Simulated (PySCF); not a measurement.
# BeC (triplet): changing the method, part 2 of 3

PySCF 2.14.0; each run moves one setting of the base script, with the edits that it forces. The steps go on from the part before.

### 3 NEVPT2 (ROHF)

Variant 1 changes step after the SCF: optimize → nevpt2; SCF type: UKS → ROHF; functional: m062x → none (Hartree–Fock); active space: none → 8 electrons in 6 orbitals.

input.py

```python
from pyscf import gto, scf, mcscf, mrpt

mol = gto.M(
    atom='Be 0 0 0; C 0 0 1.67',
    basis='6-31+g*',
    charge=0,
    spin=2,
    verbose=4,
)
mf = scf.ROHF(mol)
mf.kernel()
mc = mcscf.CASSCF(mf, 6, 8)
mc.kernel()
mc.analyze()
mrpt.NEVPT(mc).kernel()
mf.dip_moment()
print('orbital energies (hartree):', mf.mo_energy[..., max(0, mol.nelec[1]-3):mol.nelec[0]+3].round(4))
```

The run is started by

```console
$ OMP_NUM_THREADS=1 python input.py
```

Log:

```text
[... 20 set-up lines left out, the same as in an earlier log ...]
******** <class 'pyscf.scf.rohf.ROHF'> ********
method = ROHF
[... 12 set-up lines left out, the same as in an earlier log ...]
num. doubly occ = 4  num. singly occ = 2
[... 1 set-up line left out, the same as in an earlier log ...]
init E= -52.191330068146
  HOMO = -0.110225887554391  LUMO = -0.0628999651331168  gap/eV = 1.28780
cycle= 1 E= -52.2214001790209  delta_E= -0.0301  |g|= 0.201  |ddm|= 0.876
  HOMO = -0.218910696911726  LUMO = -0.0576004050976699  gap/eV = 4.38948
cycle= 2 E= -52.242585044704  delta_E= -0.0212  |g|= 0.184  |ddm|= 0.335
  HOMO = -0.131976851957388  LUMO = -0.0388213283728089  gap/eV = 2.53489
cycle= 3 E= -52.257106463388  delta_E= -0.0145  |g|= 0.0286  |ddm|= 0.153
  HOMO = -0.123792596140327  LUMO = -0.0307973725347299  gap/eV = 2.53053
cycle= 4 E= -52.2575557363175  delta_E= -0.000449  |g|= 0.0208  |ddm|= 0.0515
  HOMO = -0.118115905852507  LUMO = -0.0329524062895277  gap/eV = 2.31742
cycle= 5 E= -52.2578027566727  delta_E= -0.000247  |g|= 0.00228  |ddm|= 0.0319
  HOMO = -0.118550567241122  LUMO = -0.0337557222636202  gap/eV = 2.30739
cycle= 6 E= -52.2578113677544  delta_E= -8.61e-06  |g|= 0.00114  |ddm|= 0.00895
  HOMO = -0.118570077895407  LUMO = -0.0339025175139835  gap/eV = 2.30392
cycle= 7 E= -52.257813789353  delta_E= -2.42e-06  |g|= 0.000856  |ddm|= 0.00455
  HOMO = -0.118529965276224  LUMO = -0.0340156335759851  gap/eV = 2.29975
cycle= 8 E= -52.2578156346916  delta_E= -1.85e-06  |g|= 0.000393  |ddm|= 0.00289
  HOMO = -0.118455218013549  LUMO = -0.0340869631681548  gap/eV = 2.29578
cycle= 9 E= -52.2578163214865  delta_E= -6.87e-07  |g|= 0.000207  |ddm|= 0.00182
  HOMO = -0.118449734329209  LUMO = -0.0341454478206287  gap/eV = 2.29404
cycle= 10 E= -52.2578164762494  delta_E= -1.55e-07  |g|= 2.8e-05  |ddm|= 0.00112
  HOMO = -0.118437954336201  LUMO = -0.034150558525984  gap/eV = 2.29358
cycle= 11 E= -52.2578164787454  delta_E= -2.5e-09  |g|= 4.57e-06  |ddm|= 0.000172
  HOMO = -0.118437441984458  LUMO = -0.0341513039278114  gap/eV = 2.29354
cycle= 12 E= -52.257816478759  delta_E= -1.36e-11  |g|= 1.95e-06  |ddm|= 1.1e-05
  HOMO = -0.118438709814505  LUMO = -0.0341514969981374  gap/eV = 2.29357
Extra cycle  E= -52.2578164787595  delta_E= -4.97e-13  |g|= 1.71e-06  |ddm|= 3.62e-06
converged SCF energy = -52.2578164787595

******** <class 'pyscf.mcscf.mc1step.CASSCF'> ********
CAS (5e+3e, 6o), ncore = 1, nvir = 29
max_cycle_macro = 50
max_cycle_micro = 4
conv_tol = 1e-07
conv_tol_grad = None
orbital rotation max_stepsize = 0.02
orbital rotation threshold for CI restart = 0.01
augmented hessian ah_max_cycle = 30
augmented hessian ah_conv_tol = 1e-12
augmented hessian ah_linear dependence = 1e-14
augmented hessian ah_level shift = 1e-08
augmented hessian ah_start_tol = 2.5
augmented hessian ah_start_cycle = 3
augmented hessian ah_grad_trust_region = 3
kf_trust_region = 3
kf_interval = 4
ci_response_space = 4
ci_grad_trust_region = 3
with_dep4 0
natorb = False
canonicalization = True
sorting_mo_energy = False
ao2mo_level = 2
internal_rotation = False
******** <class 'pyscf.fci.direct_spin1.FCISolver'> ********
max. cycles = 50
conv_tol = 1e-08
davidson only = False
linear dependence = 1e-12
level shift = 0.001
max iter space = 12
nroots = 1
pspace_size = 400
spin = None
CASCI E = -52.2891165369117  S^2 = 2.0000000
Set conv_tol_grad to 0.000316228
macro iter   1 ( 21 JK    4 micro), CASSCF E = -52.3337713967917  dE = -4.46548599e-02  S^2 = 2.0000000
               |grad[o]|=0.111  |grad[c]|=0.0402  |ddm|=0.394  |maxRot[o]|=0.312
macro iter   2 ( 16 JK    4 micro), CASSCF E = -52.3381217696036  dE = -4.35037281e-03  S^2 = 2.0000000
               |grad[o]|=0.0578  |grad[c]|=0.0103  |ddm|=0.115  |maxRot[o]|=0.181
macro iter   3 (  9 JK    3 micro), CASSCF E = -52.3381829835670  dE = -6.12139634e-05  S^2 = 2.0000002
               |grad[o]|=0.009  |grad[c]|=0.000404  |ddm|=0.0096  |maxRot[o]|=0.0657
macro iter   4 (  6 JK    2 micro), CASSCF E = -52.3381868461010  dE = -3.86253392e-06  S^2 = 2.0000003
               |grad[o]|=0.00186  |grad[c]|=0.00135  |ddm|=0.00136  |maxRot[o]|= 0.05
macro iter   5 (  5 JK    2 micro), CASSCF E = -52.3381881015869  dE = -1.25548594e-06  S^2 = 2.0000003
               |grad[o]|=0.00108  |grad[c]|=0.000169  |ddm|=0.000919  |maxRot[o]|= 0.03
macro iter   6 (  9 JK    3 micro), CASSCF E = -52.3381882658339  dE = -1.64247027e-07  S^2 = 2.0000003
               |grad[o]|=0.000583  |grad[c]|=9.53e-05  |ddm|=0.000558  |maxRot[o]|= 0.05
macro iter   7 (  5 JK    1 micro), CASSCF E = -52.3381885103673  dE = -2.44533410e-07  S^2 = 2.0000003
               |grad[o]|=0.000553  |grad[c]|=0.000987  |ddm|=0.000377  |maxRot[o]|= 0.06
macro iter   8 (  3 JK    1 micro), CASSCF E = -52.3381885208094  dE = -1.04420366e-08  S^2 = 2.0000003
               |grad[o]|=8.9e-05  |grad[c]|=6.36e-05  |ddm|=0.000144  |maxRot[o]|=0.00877
1-step CASSCF converged in   8 macro ( 74 JK  20 micro) steps
CASSCF canonicalization
Density matrix diagonal elements [1.99999721 1.9791668  1.33839871 1.         1.         0.68243728]
CASSCF energy = -52.3381885208094
CASCI E = -52.3381885208094  E(CI) = -25.3415543594129  S^2 = 2.0000003
Natural occ [1.99999863 1.99940467 1.35214309 1.         1.         0.6484536 ]
Natural orbital (expansion on meta-Lowdin AOs) in CAS space
               #1        #2        #3        #4        #5
0 Be 1s          0.98807   0.02714  -0.00149   0.00000   0.00000
0 Be 2s         -0.00897   0.34858   0.66775  -0.00000  -0.00000
0 Be 3s          0.00013  -0.03747  -0.01854  -0.00000  -0.00000
0 Be 4s         -0.00002  -0.00993  -0.00744  -0.00000  -0.00000
0 Be 2px        -0.00000  -0.00000   0.00000   0.11305   0.08814
0 Be 2py         0.00000  -0.00000   0.00000  -0.08814   0.11305
0 Be 2pz        -0.00347   0.09640  -0.15132  -0.00000  -0.00000
0 Be 3px        -0.00000  -0.00000  -0.00000  -0.02533  -0.01975
0 Be 3py         0.00000  -0.00000   0.00000   0.01975  -0.02533
0 Be 3pz         0.00197  -0.06062  -0.04039  -0.00000  -0.00000
0 Be 4px        -0.00000   0.00000   0.00000   0.00176   0.00137
0 Be 4py         0.00000   0.00000   0.00000  -0.00137   0.00176
0 Be 4pz        -0.00081   0.02139  -0.00692  -0.00000  -0.00000
0 Be 3dxy        0.00000  -0.00000  -0.00000   0.00000  -0.00000
0 Be 3dyz       -0.00000  -0.00000   0.00000  -0.02248   0.02883
0 Be 3dz^2       0.00035   0.00080   0.06215  -0.00000   0.00000
0 Be 3dxz        0.00000  -0.00000   0.00000   0.02883   0.02248
0 Be 3dx2-y2    -0.00000  -0.00000   0.00000  -0.00000   0.00000
1 C 1s           0.15096   0.02389  -0.00101   0.00000  -0.00000
1 C 2s          -0.02740   0.87652  -0.43932  -0.00000   0.00000
1 C 3s          -0.00079   0.03461  -0.09647   0.00000   0.00000
1 C 4s           0.00120  -0.02572   0.01739   0.00000   0.00000
1 C 2px         -0.00000   0.00000  -0.00000   0.77414   0.60352
1 C 2py          0.00000  -0.00000   0.00000  -0.60352   0.77414
1 C 2pz          0.00896  -0.29937  -0.56587  -0.00000   0.00000
1 C 3px         -0.00000   0.00000  -0.00000   0.08906   0.06944
1 C 3py          0.00000   0.00000   0.00000  -0.06944   0.08906
1 C 3pz          0.00046  -0.01270   0.01383  -0.00000   0.00000
1 C 4px          0.00000   0.00000   0.00000   0.01743   0.01359
1 C 4py         -0.00000   0.00000   0.00000  -0.01359   0.01743
1 C 4pz         -0.00139   0.02814  -0.04708  -0.00000  -0.00000
1 C 3dxy        -0.00000   0.00000  -0.00000   0.00000  -0.00000
1 C 3dyz         0.00000   0.00000  -0.00000   0.01069  -0.01371
1 C 3dz^2       -0.00037   0.03908  -0.00695  -0.00000   0.00000
1 C 3dxz         0.00000  -0.00000   0.00000  -0.01371  -0.01069
1 C 3dx2-y2      0.00000  -0.00000   0.00000  -0.00000  -0.00000
               #6
0 Be 1s         -0.00117
0 Be 2s          0.54722
0 Be 3s          0.03326
0 Be 4s          0.01140
0 Be 2px         0.00000
0 Be 2py        -0.00000
0 Be 2pz        -0.35349
0 Be 3px         0.00000
0 Be 3py        -0.00000
0 Be 3pz         0.05381
0 Be 4px        -0.00000
0 Be 4py         0.00000
0 Be 4pz        -0.03525
0 Be 3dxy       -0.00000
0 Be 3dyz       -0.00000
0 Be 3dz^2       0.09871
0 Be 3dxz       -0.00000
0 Be 3dx2-y2     0.00000
1 C 1s           0.00155
1 C 2s           0.08552
1 C 3s          -0.13516
1 C 4s           0.04397
1 C 2px          0.00000
1 C 2py         -0.00000
1 C 2pz          0.71572
1 C 3px          0.00000
1 C 3py         -0.00000
1 C 3pz          0.08069
1 C 4px          0.00000
1 C 4py          0.00000
1 C 4pz         -0.10286
1 C 3dxy         0.00000
1 C 3dyz        -0.00000
1 C 3dz^2       -0.06007
1 C 3dxz         0.00000
1 C 3dx2-y2      0.00000
<mo_coeff-mcscf|mo_coeff-hf>  1      1        0.98827999
<mo_coeff-mcscf|mo_coeff-hf>  2      2        0.98842421
<mo_coeff-mcscf|mo_coeff-hf>  3      3        0.99977731
<mo_coeff-mcscf|mo_coeff-hf>  4      4        0.99426660
<mo_coeff-mcscf|mo_coeff-hf>  5      5        0.99227189
<mo_coeff-mcscf|mo_coeff-hf>  6      6        0.99227189
<mo_coeff-mcscf|mo_coeff-hf>  7      7        0.91455643
<mo_coeff-mcscf|mo_coeff-hf>  8      8        0.98081325
<mo_coeff-mcscf|mo_coeff-hf>  9      9        0.98081325
<mo_coeff-mcscf|mo_coeff-hf>  10     10       0.68518200
<mo_coeff-mcscf|mo_coeff-hf>  10     11       0.69754376
<mo_coeff-mcscf|mo_coeff-hf>  11     10       0.72034965
<mo_coeff-mcscf|mo_coeff-hf>  11     11      -0.62095801
<mo_coeff-mcscf|mo_coeff-hf>  12     13       0.96633180
<mo_coeff-mcscf|mo_coeff-hf>  13     12       0.96633180
<mo_coeff-mcscf|mo_coeff-hf>  14     14       0.99004054
<mo_coeff-mcscf|mo_coeff-hf>  15     15       0.93549181
<mo_coeff-mcscf|mo_coeff-hf>  16     16       0.93549181
<mo_coeff-mcscf|mo_coeff-hf>  17     17       0.98353082
<mo_coeff-mcscf|mo_coeff-hf>  18     18       0.98419374
<mo_coeff-mcscf|mo_coeff-hf>  19     19       0.85221473
<mo_coeff-mcscf|mo_coeff-hf>  19     20       0.52148541
<mo_coeff-mcscf|mo_coeff-hf>  20     19      -0.52148541
<mo_coeff-mcscf|mo_coeff-hf>  20     20       0.85221473
<mo_coeff-mcscf|mo_coeff-hf>  21     21       0.99449879
<mo_coeff-mcscf|mo_coeff-hf>  22     22       0.99707492
<mo_coeff-mcscf|mo_coeff-hf>  23     23       0.99332557
<mo_coeff-mcscf|mo_coeff-hf>  24     24       0.99123494
<mo_coeff-mcscf|mo_coeff-hf>  25     25       0.99123494
<mo_coeff-mcscf|mo_coeff-hf>  26     26       0.94584364
<mo_coeff-mcscf|mo_coeff-hf>  27     27       0.94584364
<mo_coeff-mcscf|mo_coeff-hf>  28     29       0.97682941
<mo_coeff-mcscf|mo_coeff-hf>  29     28       0.97682941
<mo_coeff-mcscf|mo_coeff-hf>  30     30       0.99735746
<mo_coeff-mcscf|mo_coeff-hf>  31     31       0.99921740
<mo_coeff-mcscf|mo_coeff-hf>  32     32       0.99985975
<mo_coeff-mcscf|mo_coeff-hf>  33     33       0.99985975
<mo_coeff-mcscf|mo_coeff-hf>  34     35       0.94773275
<mo_coeff-mcscf|mo_coeff-hf>  35     34       0.94773275
<mo_coeff-mcscf|mo_coeff-hf>  36     36       0.99980688
** Largest CI components **
  [alpha occ-orbitals] [beta occ-orbitals]            CI coefficient
  [0 1 2 3 4]          [0 1 2]                        -0.705688153490
  [0 1 2 3 4]          [0 1 5]                        -0.435439319632
  [0 1 2 3 4]          [0 2 5]                        -0.106072403567
  [0 1 2 3 5]          [0 1 4]                        -0.238834959752
  [0 1 2 4 5]          [0 1 3]                         0.238834959752
  [0 1 3 4 5]          [0 1 5]                         0.419262286385
 ** Mulliken pop on meta-lowdin orthogonal AOs  **
 ** Mulliken pop  **
pop of  0 Be 1s           1.99999
pop of  0 Be 2s           1.04030
pop of  0 Be 3s           0.00399
pop of  0 Be 4s           0.00036
pop of  0 Be 2px          0.02055
pop of  0 Be 2py          0.02055
pop of  0 Be 2pz          0.13060
pop of  0 Be 3px          0.00103
pop of  0 Be 3py          0.00103
pop of  0 Be 3pz          0.01144
pop of  0 Be 4px          0.00000
pop of  0 Be 4py          0.00000
pop of  0 Be 4pz          0.00179
pop of  0 Be 3dxy         0.00000
pop of  0 Be 3dyz         0.00134
pop of  0 Be 3dz^2        0.01154
pop of  0 Be 3dxz         0.00134
pop of  0 Be 3dx2-y2      0.00000
pop of  1 C 1s            1.99999
pop of  1 C 2s            1.80395
pop of  1 C 3s            0.02684
pop of  1 C 4s            0.00299
pop of  1 C 2px           0.96353
pop of  1 C 2py           0.96353
pop of  1 C 2pz           0.94453
pop of  1 C 3px           0.01275
pop of  1 C 3py           0.01275
pop of  1 C 3pz           0.00480
pop of  1 C 4px           0.00049
pop of  1 C 4py           0.00049
pop of  1 C 4pz           0.01145
pop of  1 C 3dxy          0.00000
pop of  1 C 3dyz          0.00030
pop of  1 C 3dz^2         0.00546
pop of  1 C 3dxz          0.00030
pop of  1 C 3dx2-y2       0.00000
 ** Mulliken atomic charges  **
charge of    0Be =      0.75415
charge of    1C =     -0.75415
Mulliken spin population analysis on meta-Lowdin AOs:
 ** Mulliken pop on meta-lowdin orthogonal AOs  **
 ** Mulliken pop  **
pop of  0 Be 1s          -0.00000
pop of  0 Be 2s          -0.33802
pop of  0 Be 3s           0.00087
pop of  0 Be 4s           0.00012
pop of  0 Be 2px          0.01815
pop of  0 Be 2py          0.01815
pop of  0 Be 2pz         -0.04491
pop of  0 Be 3px          0.00091
pop of  0 Be 3py          0.00091
pop of  0 Be 3pz          0.00302
pop of  0 Be 4px          0.00000
pop of  0 Be 4py          0.00000
pop of  0 Be 4pz         -0.00014
pop of  0 Be 3dxy         0.00000
pop of  0 Be 3dyz         0.00118
pop of  0 Be 3dz^2       -0.00554
pop of  0 Be 3dxz         0.00118
pop of  0 Be 3dx2-y2      0.00000
pop of  1 C 1s            0.00000
pop of  1 C 2s            0.07052
pop of  1 C 3s           -0.01192
pop of  1 C 4s           -0.00063
pop of  1 C 2px           0.85081
pop of  1 C 2py           0.85081
pop of  1 C 2pz           0.56533
pop of  1 C 3px           0.01126
pop of  1 C 3py           0.01126
pop of  1 C 3pz          -0.00052
pop of  1 C 4px           0.00043
pop of  1 C 4py           0.00043
pop of  1 C 4pz          -0.00413
pop of  1 C 3dxy          0.00000
pop of  1 C 3dyz          0.00027
pop of  1 C 3dz^2        -0.00007
pop of  1 C 3dxz          0.00027
pop of  1 C 3dx2-y2      -0.00000
 ** Mulliken atomic charges  **
charge of    0Be =      4.34411
charge of    1C =      3.65589
spop of 0 Be 1s        -0.00000
spop of 0 Be 2s        -0.33802
spop of 0 Be 3s         0.00087
spop of 0 Be 4s         0.00012
spop of 0 Be 2px        0.01815
spop of 0 Be 2py        0.01815
spop of 0 Be 2pz       -0.04491
spop of 0 Be 3px        0.00091
spop of 0 Be 3py        0.00091
spop of 0 Be 3pz        0.00302
spop of 0 Be 4px        0.00000
spop of 0 Be 4py        0.00000
spop of 0 Be 4pz       -0.00014
spop of 0 Be 3dxy       0.00000
spop of 0 Be 3dyz       0.00118
spop of 0 Be 3dz^2     -0.00554
spop of 0 Be 3dxz       0.00118
spop of 0 Be 3dx2-y2    0.00000
spop of 1 C 1s          0.00000
spop of 1 C 2s          0.07052
spop of 1 C 3s         -0.01192
spop of 1 C 4s         -0.00063
spop of 1 C 2px         0.85081
spop of 1 C 2py         0.85081
spop of 1 C 2pz         0.56533
spop of 1 C 3px         0.01126
spop of 1 C 3py         0.01126
spop of 1 C 3pz        -0.00052
spop of 1 C 4px         0.00043
spop of 1 C 4py         0.00043
spop of 1 C 4pz        -0.00413
spop of 1 C 3dxy        0.00000
spop of 1 C 3dyz        0.00027
spop of 1 C 3dz^2      -0.00007
spop of 1 C 3dxz        0.00027
spop of 1 C 3dx2-y2    -0.00000
Mulliken atomic spins:
spin of  0Be =     -0.34411
spin of  1C =      2.34411

******** <class 'pyscf.mrpt.nevpt2.NEVPT'> ********
NEVPT2 (5e+3e, 6o), ncore = 1, nvir = 29
root = 0
Natural occ [1.99999863 1.99940467 1.35214309 1.         1.         0.6484536 ]
Natural orbital (expansion on meta-Lowdin AOs) in CAS space
               #1        #2        #3        #4        #5
0 Be 1s          0.98807   0.02714  -0.00149   0.00000   0.00000
0 Be 2s         -0.00897   0.34858   0.66775  -0.00000  -0.00000
0 Be 3s          0.00013  -0.03747  -0.01854  -0.00000  -0.00000
0 Be 4s         -0.00002  -0.00993  -0.00744  -0.00000  -0.00000
0 Be 2px        -0.00000  -0.00000   0.00000   0.11305   0.08814
0 Be 2py         0.00000  -0.00000   0.00000  -0.08814   0.11305
0 Be 2pz        -0.00347   0.09640  -0.15132  -0.00000  -0.00000
0 Be 3px        -0.00000  -0.00000  -0.00000  -0.02533  -0.01975
0 Be 3py         0.00000  -0.00000   0.00000   0.01975  -0.02533
0 Be 3pz         0.00197  -0.06062  -0.04039  -0.00000  -0.00000
0 Be 4px        -0.00000   0.00000   0.00000   0.00176   0.00137
0 Be 4py         0.00000   0.00000   0.00000  -0.00137   0.00176
0 Be 4pz        -0.00081   0.02139  -0.00692  -0.00000  -0.00000
0 Be 3dxy        0.00000  -0.00000  -0.00000   0.00000  -0.00000
0 Be 3dyz       -0.00000  -0.00000   0.00000  -0.02248   0.02883
0 Be 3dz^2       0.00035   0.00080   0.06215  -0.00000   0.00000
0 Be 3dxz        0.00000  -0.00000   0.00000   0.02883   0.02248
0 Be 3dx2-y2    -0.00000  -0.00000   0.00000  -0.00000   0.00000
1 C 1s           0.15096   0.02389  -0.00101   0.00000  -0.00000
1 C 2s          -0.02740   0.87652  -0.43932  -0.00000   0.00000
1 C 3s          -0.00079   0.03461  -0.09647   0.00000   0.00000
1 C 4s           0.00120  -0.02572   0.01739   0.00000   0.00000
1 C 2px         -0.00000   0.00000  -0.00000   0.77414   0.60352
1 C 2py          0.00000  -0.00000   0.00000  -0.60352   0.77414
1 C 2pz          0.00896  -0.29937  -0.56587  -0.00000   0.00000
1 C 3px         -0.00000   0.00000  -0.00000   0.08906   0.06944
1 C 3py          0.00000   0.00000   0.00000  -0.06944   0.08906
1 C 3pz          0.00046  -0.01270   0.01383  -0.00000   0.00000
1 C 4px          0.00000   0.00000   0.00000   0.01743   0.01359
1 C 4py         -0.00000   0.00000   0.00000  -0.01359   0.01743
1 C 4pz         -0.00139   0.02814  -0.04708  -0.00000  -0.00000
1 C 3dxy        -0.00000   0.00000  -0.00000   0.00000  -0.00000
1 C 3dyz         0.00000   0.00000  -0.00000   0.01069  -0.01371
1 C 3dz^2       -0.00037   0.03908  -0.00695  -0.00000   0.00000
1 C 3dxz         0.00000  -0.00000   0.00000  -0.01371  -0.01069
1 C 3dx2-y2      0.00000  -0.00000   0.00000  -0.00000  -0.00000
               #6
0 Be 1s         -0.00117
0 Be 2s          0.54722
0 Be 3s          0.03326
0 Be 4s          0.01140
0 Be 2px         0.00000
0 Be 2py        -0.00000
0 Be 2pz        -0.35349
0 Be 3px         0.00000
0 Be 3py        -0.00000
0 Be 3pz         0.05381
0 Be 4px        -0.00000
0 Be 4py         0.00000
0 Be 4pz        -0.03525
0 Be 3dxy       -0.00000
0 Be 3dyz       -0.00000
0 Be 3dz^2       0.09871
0 Be 3dxz       -0.00000
0 Be 3dx2-y2     0.00000
1 C 1s           0.00155
1 C 2s           0.08552
1 C 3s          -0.13516
1 C 4s           0.04397
1 C 2px          0.00000
1 C 2py         -0.00000
1 C 2pz          0.71572
1 C 3px          0.00000
1 C 3py         -0.00000
1 C 3pz          0.08069
1 C 4px          0.00000
1 C 4py          0.00000
1 C 4pz         -0.10286
1 C 3dxy         0.00000
1 C 3dyz        -0.00000
1 C 3dz^2       -0.06007
1 C 3dxz         0.00000
1 C 3dx2-y2      0.00000
<CAS-nat-orb|mo-hf>  2      2        0.98797520
<CAS-nat-orb|mo-hf>  3      3        0.99035238
<CAS-nat-orb|mo-hf>  4      4        0.97682400
<CAS-nat-orb|mo-hf>  5      5        0.70307306
<CAS-nat-orb|mo-hf>  5      6       -0.70020838
<CAS-nat-orb|mo-hf>  6      5        0.70020838
<CAS-nat-orb|mo-hf>  6      6        0.70307306
<CAS-nat-orb|mo-hf>  7      7        0.89448141
Sr    (-1)',   E = -0.02989414555600
Si    (+1)',   E = -0.00000075451782
Sijrs (0)  ,   E = -0.00030544867699
Sijr  (+1) ,   E = -0.00009272005239
Srsi  (-1) ,   E = -0.00109992028055
Srs   (-2) ,   E = -0.04029614129269
Sij   (+2) ,   E = -0.00000019267442
Sir   (0)' ,   E = -0.00048383142919
Nevpt2 Energy = -0.072173154480055
Dipole moment(X, Y, Z, Debye):  0.00000,  0.00000, -4.50917
orbital energies (hartree): [-4.7471 -0.7316 -0.3175 -0.1184 -0.1184 -0.0342  0.0398  0.0398]
```

Run time: 1.4 s. Hardware: 1 thread of Arm Neoverse V2, shared host.

Result: E(SCF) = -52.257816 Eh, 12 cycles, E(CAS) − E(SCF) = -0.08037 Eh, NEVPT2 = -0.07217 Eh, μ = 4.51 D (of the SCF density).

The bond length is a typed value, not an optimised one.

Natural occupations of the active orbitals: 2.00, 2.00, 1.35, 1.00, 1.00, 0.65. 2 lie more than 0.1 from a whole number, so several configurations matter.

[end of part 2 of 3]
